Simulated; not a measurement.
**CH3ClOSi: atomisation energy in Python**

A script is to give an atomisation energy; the system is CH3ClOSi. SMILES: CO[Si]Cl.

Computed with the Python package of the program. Level of theory: MP2/def2-SVPD.

## 1. The system

Bond lengths: C1–O2 1.369 Å, O2–Si3 1.683 Å, Si3–Cl4 1.998 Å, C1–H5 1.150 Å, C1–H6 1.138 Å, C1–H7 1.099 Å. Angles: C1–O2–Si3 120.2°, O2–C1–H5 111.8°, O2–C1–H6 113.5°, O2–C1–H7 112.7°, H5–C1–H6 105.2°, H5–C1–H7 106.7°, H6–C1–H7 106.5°, O2–Si3–Cl4 104.4°.

No structure file is read: the coordinates are typed or built in the script.

## 2. Script

The input, tae_ch3closi.py:

```python
# -*- coding: utf-8 -*-
from collections import Counter

import dft


def single_point(molecule, charge=0, unpaired=0):
    calc = (
        molecule.calculation()
        .basis(gaussian='def2-SVPD')
        .correlation('mp2', electrons='valence')
        .scf(lower_state_search='standard')
    )
    if charge:
        calc = calc.charge(charge)
    if unpaired:
        calc = calc.spin('collinear', total=unpaired)
    return calc.run(threads=1).report['free_energy_ev']


def main():
    mol = (
        dft.Crystal.molecule()
        .atom('C', (0.4472, 0.6989, 0.1615))
        .atom('O', (0.6282, -0.6435, 0.3586))
        .atom('Si', (-0.7026, -1.6624, 0.5121))
        .atom('Cl', (-1.4222, -1.8243, -1.3451))
        .atom('H', (-0.1056, 0.9159, -0.8229))
        .atom('H', (-0.1794, 1.1955, 0.9713))
        .atom('H', (1.3955, 1.2519, 0.1189))
    )

    unpaired = {'C': 2, 'O': 2, 'Si': 2, 'Cl': 1, 'H': 1}
    counts = Counter(site.symbol for site in mol.cartesian_sites)
    atom_energy = {s: single_point(dft.Crystal.molecule().atom(s, (0, 0, 0)), 0, unpaired[s]) for s in counts}
    whole = single_point(mol, 0, 0)
    for s, e in atom_energy.items():
        print(f'{s:2s} x{counts[s]}  {e:14.5f} eV')
    print(f'CH3ClOSi: {whole:.5f} eV')
    split = sum(counts[s] * e for s, e in atom_energy.items()) - whole
    print(f'atomisation energy (no zero-point term): {split:.3f} eV, {split / sum(counts.values()):.3f} eV an atom')


if __name__ == '__main__':
    main()
```

## 3. Running it

On the command line:

```
$ python tae_ch3closi.py
```

Output:

```text
C  x1     -1025.86273 eV
O  x1     -2036.27028 eV
Si x1     -7858.67695 eV
Cl x1    -12502.15093 eV
H  x3       -13.58606 eV
CH3ClOSi: -23488.91383 eV
atomisation energy (no zero-point term): 25.195 eV, 3.599 eV an atom
```

Run time: 3.1 s. Hardware: 1 thread of Arm Neoverse V2, shared host; peak memory 0.3 GiB.

## 4. The engine's runs

One row for each of the 6 runs:

```
run    system  unpaired or total moment  energy (eV)  <S²>  iterations in all  CPU time (s)
  1         C                         2   -1025.8627  2.01                 34          0.05
  2         O                         2   -2036.2703  2.01                 35          0.06
  3        Si                         2   -7858.6770  2.01                 40          0.08
  4        Cl                         1  -12502.1509  0.76                 38          0.09
  5         H                         1     -13.5861  0.75                  8          0.01
  6  CH3ClOSi                   not set  -23488.9138  0.00                 19           2.3
```

Totals carry meaning only in balanced differences at one level of theory.

## 5. Outcome

```
                         quantity      value
atomisation energy, no zero point  25.195 eV
                    runs compared          6
```

Zero-point motion and spin-orbit terms of the atoms are left out, and both would lower it. 25.195 eV from the electronic energies, without the zero-point term. Caveats:
- The geometry is a force-field or estimated start, not a minimum of this method, and the basis set is short of its limit. All parts are taken at fixed geometry, without zero-point energy.
- In double-zeta sets correlated atomisation energies come out some 10 to 15 % low.
